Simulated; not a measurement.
# BaPbF5: a short molecular-dynamics run

Program: an electronic-structure code. Level of theory: DFT PBE, plane waves, PAW, scalar-relativistic, no spin polarisation. These are calculated values, not measurements.

## Step 1: Starting point

The cell holds 7 atoms (BaF5Pb): a = 5.015 Å, b = 4.921 Å, c = 4.984 Å, α = 95.91°, β = 97.47°, γ = 95.62°.

Coordinates:

```
F Ba Pb
1.0
     5.01454    0.05809   -0.01884
    -0.53867    4.89097    0.04281
    -0.62267   -0.62781    4.90516
F Ba Pb
5 1 1
Direct
  0.27014 0.28176 0.86046
  0.27882 0.86978 0.26100
  0.71936 0.74234 0.13932
  0.72257 0.14292 0.71169
  0.13738 0.72363 0.72164
  0.49241 0.49528 0.49855
  0.99689 0.00589 0.99448
```

## Step 2: The run

input.yaml

```yaml
crystal:
  lattice:
    - [5.014537, 0.058092, -0.018839]
    - [-0.538668, 4.890968, 0.042805]
    - [-0.622667, -0.627811, 4.905161]
  atoms:
    - { symbol: F, position: [0.270137, 0.281761, 0.860461] }
    - { symbol: F, position: [0.278822, 0.869781, 0.260998] }
    - { symbol: F, position: [0.719356, 0.742339, 0.139319] }
    - { symbol: F, position: [0.722571, 0.142916, 0.711686] }
    - { symbol: F, position: [0.137383, 0.723627, 0.721635] }
    - { symbol: Ba, position: [0.492415, 0.495275, 0.498552] }
    - { symbol: Pb, position: [0.996894, 0.00589, 0.994483] }
kpoints:
  mp_grid: { grid: [3, 3, 3] }
magnetization:
  spin_polarized: false
scf:
  occupations: { method: fermi_dirac, width: 0.05 }
hamiltonian:
  pseudopotentials: { kind: paw }
  xc: pbe
basis:
  ecutwfc: 420
md:
  timestep: 0.5
  n_steps: 40
  ensemble: nvt_nose_hoover
  temperature: 2000.0
  initial_velocities: maxwell_boltzmann
  seed: 422471
```

The run is started by

```sh
dft run input.yaml --threads 2 --pin off --max-ram 2560MiB --backend cpu --events-out ev --progress --plain --runs-dir out
```

**Question.** How long does this run take on 2 threads of Arm Neoverse V1, shared host, and how much memory does it need?

About 1.8 min, with a peak of 0.41 GiB.
